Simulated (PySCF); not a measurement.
# Rn⁵⁸⁺, Rn⁵⁹⁺: ionisation energy in even-tempered 17s13p7d4f3g

Aim: the ionisation energy of radon from differences of total energies, at each level of theory, and how far each lands from the tabulated value where there is one.

Program: PySCF 2.14.0. Level of theory: unrestricted determinants in a Gaussian basis, no spin-orbit coupling in the energies. These are calculated values, not measurements, unless marked.

## 1. The system

- Element: radon (Z = 86)
- Basis: an even-tempered Gaussian basis (17 s from 16 bohr⁻², ratio 2.5; 13 p from 20 bohr⁻², ratio 2.5; 7 d from 20 bohr⁻², ratio 2.5; 4 f from 84 bohr⁻², ratio 2.7; 3 g from 130 bohr⁻², ratio 2.7)
- Hamiltonian: the spin-free X2C one-electron Hamiltonian (Gaussian nucleus)
- State 1: Rn⁵⁸⁺: [Ar] 3d10, closed-shell 1S
- State 2: Rn⁵⁹⁺: [Ar] 3d9, 2D determinant
- Methods: UHF, LDA, PBE, PBE0, r2SCAN, r2SCAN0, PW91, MP2
- Core shells frozen in the correlated runs: outer shells: [Ne] (for Rn⁵⁸⁺)

Outer shells as boxes (Hund's rule):

Rn58+ [Ar] 3d10
```
[Ar] core
3d [↑↓][↑↓][↑↓][↑↓][↑↓]
```

Rn59+ [Ar] 3d9
```
[Ar] core
3d [↑↓][↑↓][↑↓][↑↓][↑ ]
```

The runs were made by one driver on top of PySCF. The scripts below sum up each run's settings (the driver also hands on starting orbitals that pick excited configurations, and frozen orbitals as a list rather than a count), and the logs come from the driver's own runs. The driver starts from symmetry-adapted Hartree-Fock orbitals, holds the occupation by maximum overlap and uses a logarithmic radial grid for functionals, so a plain start would take other cycles.

The integrals over 146 functions and the set-up took 0.96 s of CPU time.

## 2. Rn⁵⁸⁺: the ladder of methods

UHF:

File input.py:

```python
from pyscf import gto, scf, dft, mp, cc
mol = gto.M(atom="Rn 0 0 0", charge=58, spin=0, symmetry="D2h",
            basis=gto.etbs([(0, 17, 16, 2.5), (1, 13, 20, 2.5), (2, 7, 20, 2.5), (3, 4, 84, 2.7), (4, 3, 130, 2.7)]),
            nucmod="G")
mf = scf.UHF(mol).sfx2c1e()
mf.irrep_nelec = {'Ag': (5, 5), 'B1g': (1, 1), 'B2g': (1, 1), 'B3g': (1, 1), 'B1u': (2, 2), 'B2u': (2, 2), 'B3u': (2, 2)}
mf.kernel()
```

What it wrote:

```text
damping factor = 0
level_shift factor = 0
DIIS = <class 'pyscf.scf.diis.CDIIS'>
diis_start_cycle = 1
diis_space = 10
diis_damp = 0
SCF conv_tol = 1e-09
SCF conv_tol_grad = None
number electrons alpha = 14  beta = 14
cycle= 1 E= -20766.3644638609  delta_E= 1.46e-11  |g|= 1.2e-06  |ddm|= 3.56e-07
converged SCF energy = -20766.3644638609  <S^2> = -2.4868996e-14  2S+1 = 1
```

It used 13 s of CPU time after the integrals (shared host).

The occupied shells:

```
shell  electrons  mean orbital energy (eV)  spread (eV)  rms radius (bohr)
   1s          2                 -102478.3            0             0.0169
   2s          2                  -21608.7            0             0.0681
   2p          6                  -18946.7            0             0.0633
   3s          2                   -7760.7            0              0.170
   3p          6                   -6985.5            0              0.173
   3d         10                   -6232.9            0              0.157
```

⟨S²⟩ = 0.000, ⟨L²⟩ = 0.00.

Spin-orbit constants on these orbitals (cm⁻¹; bare nucleus, screened nucleus, mean field): 3p 3233000, 3157000, 3135000; 3d 499800, 441700, 434000.

The p, d and f levels are scalar averages; spin-orbit coupling splits them strongly at this Z.

LDA:

input.py differs from the last one in:

```diff
@@ -4,3 +4,3 @@
             nucmod="G")
-mf = scf.UHF(mol).sfx2c1e()
+mf = dft.UKS(mol, xc="LDA,VWN").sfx2c1e()
 mf.irrep_nelec = {'Ag': (5, 5), 'B1g': (1, 1), 'B2g': (1, 1), 'B3g': (1, 1), 'B1u': (2, 2), 'B2u': (2, 2), 'B3u': (2, 2)}
```

What it wrote:

```text
damping factor = 0
level_shift factor = 0
DIIS = <class 'pyscf.scf.diis.CDIIS'>
diis_start_cycle = 1
diis_space = 10
diis_damp = 0
SCF conv_tol = 1e-09
SCF conv_tol_grad = None
number electrons alpha = 14  beta = 14
XC functionals = LDA,VWN
    P. A. M. Dirac.,  Math. Proc. Cambridge Philos. Soc. 26, 376 (1930)
    F. Bloch.,  Z. Phys. 57, 545 (1929)
    S. H. Vosko, L. Wilk, and M. Nusair.,  Can. J. Phys. 58, 1200 (1980)
cycle= 1 E= -20754.3119024553  delta_E= -0.0297  |g|= 0.0995  |ddm|= 0.0377
cycle= 2 E= -20754.3119193282  delta_E= -1.69e-05  |g|= 0.0112  |ddm|= 0.000817
cycle= 3 E= -20754.3119197831  delta_E= -4.55e-07  |g|= 0.000745  |ddm|= 0.000115
cycle= 4 E= -20754.3119197854  delta_E= -2.35e-09  |g|= 4.59e-06  |ddm|= 7.72e-06
cycle= 5 E= -20754.3119197854  delta_E= -2.91e-11  |g|= 2.94e-08  |ddm|= 5.48e-08
converged SCF energy = -20754.3119197854  <S^2> = -2.8421709e-14  2S+1 = 1
```

CPU time 2.4 s on a shared host, the integrals not counted.

PBE:

input.py differs from the last one in:

```diff
@@ -4,3 +4,3 @@
             nucmod="G")
-mf = dft.UKS(mol, xc="LDA,VWN").sfx2c1e()
+mf = dft.UKS(mol, xc="PBE").sfx2c1e()
 mf.irrep_nelec = {'Ag': (5, 5), 'B1g': (1, 1), 'B2g': (1, 1), 'B3g': (1, 1), 'B1u': (2, 2), 'B2u': (2, 2), 'B3u': (2, 2)}
```

What it wrote:

```text
damping factor = 0
level_shift factor = 0
DIIS = <class 'pyscf.scf.diis.CDIIS'>
diis_start_cycle = 1
diis_space = 10
diis_damp = 0
SCF conv_tol = 1e-09
SCF conv_tol_grad = None
number electrons alpha = 14  beta = 14
XC functionals = PBE
    J. P. Perdew, K. Burke, and M. Ernzerhof.,  Phys. Rev. Lett. 77, 3865 (1996)
    J. P. Perdew, K. Burke, and M. Ernzerhof.,  Phys. Rev. Lett. 78, 1396 (1997)
    J. P. Perdew, K. Burke, and M. Ernzerhof.,  Phys. Rev. Lett. 77, 3865 (1996)
    J. P. Perdew, K. Burke, and M. Ernzerhof.,  Phys. Rev. Lett. 78, 1396 (1997)
cycle= 1 E= -20768.8298160387  delta_E= -0.0239  |g|= 0.0299  |ddm|= 0.0296
cycle= 2 E= -20768.8298182527  delta_E= -2.21e-06  |g|= 0.0029  |ddm|= 0.000383
cycle= 3 E= -20768.829818294  delta_E= -4.13e-08  |g|= 0.000373  |ddm|= 3.72e-05
cycle= 4 E= -20768.8298182945  delta_E= -5.42e-10  |g|= 2.59e-06  |ddm|= 3.69e-06
converged SCF energy = -20768.8298182945  <S^2> = -2.8421709e-14  2S+1 = 1
```

CPU time 2.6 s on a shared host, the integrals not counted.

PBE0:

input.py differs from the last one in:

```diff
@@ -4,3 +4,3 @@
             nucmod="G")
-mf = dft.UKS(mol, xc="PBE").sfx2c1e()
+mf = dft.UKS(mol, xc="PBE0").sfx2c1e()
 mf.irrep_nelec = {'Ag': (5, 5), 'B1g': (1, 1), 'B2g': (1, 1), 'B3g': (1, 1), 'B1u': (2, 2), 'B2u': (2, 2), 'B3u': (2, 2)}
```

What it wrote:

```text
damping factor = 0
level_shift factor = 0
DIIS = <class 'pyscf.scf.diis.CDIIS'>
diis_start_cycle = 1
diis_space = 10
diis_damp = 0
SCF conv_tol = 1e-09
SCF conv_tol_grad = None
number electrons alpha = 14  beta = 14
XC functionals = PBE0
    C. Adamo and V. Barone.,  J. Chem. Phys. 110, 6158 (1999)
    M. Ernzerhof and G. E. Scuseria.,  J. Chem. Phys. 110, 5029 (1999)
cycle= 1 E= -20768.6214901458  delta_E= -0.0132  |g|= 0.0225  |ddm|= 0.0215
cycle= 2 E= -20768.6214910169  delta_E= -8.71e-07  |g|= 0.0016  |ddm|= 0.000123
cycle= 3 E= -20768.6214910289  delta_E= -1.2e-08  |g|= 0.000217  |ddm|= 2.08e-05
cycle= 4 E= -20768.6214910292  delta_E= -2.26e-10  |g|= 1.5e-06  |ddm|= 2.14e-06
converged SCF energy = -20768.6214910292  <S^2> = -2.3092639e-14  2S+1 = 1
```

CPU time 5.3 s on a shared host, the integrals not counted.

r2SCAN:

input.py differs from the last one in:

```diff
@@ -4,3 +4,3 @@
             nucmod="G")
-mf = dft.UKS(mol, xc="PBE0").sfx2c1e()
+mf = dft.UKS(mol, xc="R2SCAN").sfx2c1e()
 mf.irrep_nelec = {'Ag': (5, 5), 'B1g': (1, 1), 'B2g': (1, 1), 'B3g': (1, 1), 'B1u': (2, 2), 'B2u': (2, 2), 'B3u': (2, 2)}
```

What it wrote:

```text
damping factor = 0
level_shift factor = 0
DIIS = <class 'pyscf.scf.diis.CDIIS'>
diis_start_cycle = 1
diis_space = 10
diis_damp = 0
SCF conv_tol = 1e-09
SCF conv_tol_grad = None
number electrons alpha = 14  beta = 14
XC functionals = R2SCAN
    J. W. Furness, A. D. Kaplan, J. Ning, J. P. Perdew, and J. Sun.,  J. Phys. Chem. Lett. 11, 8208-8215 (2020)
    J. W. Furness, A. D. Kaplan, J. Ning, J. P. Perdew, and J. Sun.,  J. Phys. Chem. Lett. 11, 9248-9248 (2020)
    J. W. Furness, A. D. Kaplan, J. Ning, J. P. Perdew, and J. Sun.,  J. Phys. Chem. Lett. 11, 8208-8215 (2020)
    J. W. Furness, A. D. Kaplan, J. Ning, J. P. Perdew, and J. Sun.,  J. Phys. Chem. Lett. 11, 9248-9248 (2020)
cycle= 1 E= -20769.2002246008  delta_E= -0.0112  |g|= 0.0287  |ddm|= 0.0153
cycle= 2 E= -20769.200225467  delta_E= -8.66e-07  |g|= 0.00163  |ddm|= 0.000125
cycle= 3 E= -20769.2002254793  delta_E= -1.24e-08  |g|= 0.000233  |ddm|= 2.08e-05
cycle= 4 E= -20769.2002254796  delta_E= -2.33e-10  |g|= 2.03e-06  |ddm|= 2.35e-06
converged SCF energy = -20769.2002254796  <S^2> = -2.4868996e-14  2S+1 = 1
```

It used 7.1 s of CPU time after the integrals (shared host).

r2SCAN0:

input.py differs from the last one in:

```diff
@@ -4,3 +4,3 @@
             nucmod="G")
-mf = dft.UKS(mol, xc="R2SCAN").sfx2c1e()
+mf = dft.UKS(mol, xc="HYB_MGGA_XC_R2SCAN0").sfx2c1e()
 mf.irrep_nelec = {'Ag': (5, 5), 'B1g': (1, 1), 'B2g': (1, 1), 'B3g': (1, 1), 'B1u': (2, 2), 'B2u': (2, 2), 'B3u': (2, 2)}
```

What it wrote:

```text
damping factor = 0
level_shift factor = 0
DIIS = <class 'pyscf.scf.diis.CDIIS'>
diis_start_cycle = 1
diis_space = 10
diis_damp = 0
SCF conv_tol = 1e-09
SCF conv_tol_grad = None
number electrons alpha = 14  beta = 14
XC functionals = HYB_MGGA_XC_R2SCAN0
    M. Bursch, H. Neugebauer, S. Ehlert, and S. Grimme.,  J. Chem. Phys. 156, 134105 (2022)
cycle= 1 E= -20768.899924035  delta_E= -0.00627  |g|= 0.0211  |ddm|= 0.0113
cycle= 2 E= -20768.8999244888  delta_E= -4.54e-07  |g|= 0.000918  |ddm|= 6.78e-05
cycle= 3 E= -20768.8999244926  delta_E= -3.79e-09  |g|= 0.000128  |ddm|= 1.22e-05
cycle= 4 E= -20768.8999244927  delta_E= -7.64e-11  |g|= 1.83e-06  |ddm|= 1.28e-06
converged SCF energy = -20768.8999244927  <S^2> = -2.4868996e-14  2S+1 = 1
```

CPU time 10 s on a shared host, the integrals not counted.

PW91:

input.py differs from the last one in:

```diff
@@ -4,3 +4,3 @@
             nucmod="G")
-mf = dft.UKS(mol, xc="HYB_MGGA_XC_R2SCAN0").sfx2c1e()
+mf = dft.UKS(mol, xc="PW91,PW91").sfx2c1e()
 mf.irrep_nelec = {'Ag': (5, 5), 'B1g': (1, 1), 'B2g': (1, 1), 'B3g': (1, 1), 'B1u': (2, 2), 'B2u': (2, 2), 'B3u': (2, 2)}
```

What it wrote:

```text
damping factor = 0
level_shift factor = 0
DIIS = <class 'pyscf.scf.diis.CDIIS'>
diis_start_cycle = 1
diis_space = 10
diis_damp = 0
SCF conv_tol = 1e-09
SCF conv_tol_grad = None
number electrons alpha = 14  beta = 14
XC functionals = PW91,PW91
    J. P. Perdew. In P. Ziesche and H. Eschrig, editors, Proceedings of the 75. WE-Heraeus-Seminar and 21st Annual International Symposium on Electronic Structure of Solids, 11. Berlin, 1991. Akademie Verlag.
    J. P. Perdew, J. A. Chevary, S. H. Vosko, K. A. Jackson, M. R. Pederson, D. J. Singh, and C. Fiolhais.,  Phys. Rev. B 46, 6671 (1992)
    J. P. Perdew, J. A. Chevary, S. H. Vosko, K. A. Jackson, M. R. Pederson, D. J. Singh, and C. Fiolhais.,  Phys. Rev. B 48, 4978 (1993)
    J. P. Perdew. In P. Ziesche and H. Eschrig, editors, Proceedings of the 75. WE-Heraeus-Seminar and 21st Annual International Symposium on Electronic Structure of Solids, 11. Berlin, 1991. Akademie Verlag.
    J. P. Perdew, J. A. Chevary, S. H. Vosko, K. A. Jackson, M. R. Pederson, D. J. Singh, and C. Fiolhais.,  Phys. Rev. B 46, 6671 (1992)
    J. P. Perdew, J. A. Chevary, S. H. Vosko, K. A. Jackson, M. R. Pederson, D. J. Singh, and C. Fiolhais.,  Phys. Rev. B 48, 4978 (1993)
cycle= 1 E= -20770.3004635936  delta_E= -0.0249  |g|= 0.0343  |ddm|= 0.0305
cycle= 2 E= -20770.300465093  delta_E= -1.5e-06  |g|= 0.00126  |ddm|= 0.000377
cycle= 3 E= -20770.3004651003  delta_E= -7.27e-09  |g|= 0.000171  |ddm|= 1.7e-05
cycle= 4 E= -20770.3004651004  delta_E= -1.31e-10  |g|= 6.18e-06  |ddm|= 1.89e-06
converged SCF energy = -20770.3004651004  <S^2> = -1.7763568e-14  2S+1 = 1
```

It used 2.9 s of CPU time after the integrals (shared host).

MP2 (outer shells):

input.py differs from the last one in:

```diff
@@ -4,4 +4,5 @@
             nucmod="G")
-mf = dft.UKS(mol, xc="PW91,PW91").sfx2c1e()
+mf = scf.UHF(mol).sfx2c1e()
 mf.irrep_nelec = {'Ag': (5, 5), 'B1g': (1, 1), 'B2g': (1, 1), 'B3g': (1, 1), 'B1u': (2, 2), 'B2u': (2, 2), 'B3u': (2, 2)}
 mf.kernel()
+mp.UMP2(mf, frozen=5).kernel()
```

This step left no log, only its results.

CPU time 4.7 s on a shared host, the integrals not counted.

With 18 electrons correlated, the MP2 correlation energy is -0.79037 hartree (-0.26807 same spin, -0.52230 opposite spin); the SCS form gives -0.71612. Largest pairs of shells: 3d-3d -0.4083, 3p-3d -0.2227, 3p-3p -0.0655, 3s-3d -0.0567, 3s-3p -0.0319.

Radial density 4πr²ρ of Rn⁵⁸⁺ at UHF, without picture-change correction:

```
r (bohr)  density
0.000353     7.28
0.000594     14.0
0.000999     25.9
 0.00168     45.9
 0.00283     75.2
 0.00475      109
 0.00800      127
  0.0135      115
  0.0226      108
  0.0381      152
  0.0640      138
   0.108      126
   0.181     96.9
   0.305     7.15
   0.512   0.0257
```

[end of part 1 of 2]
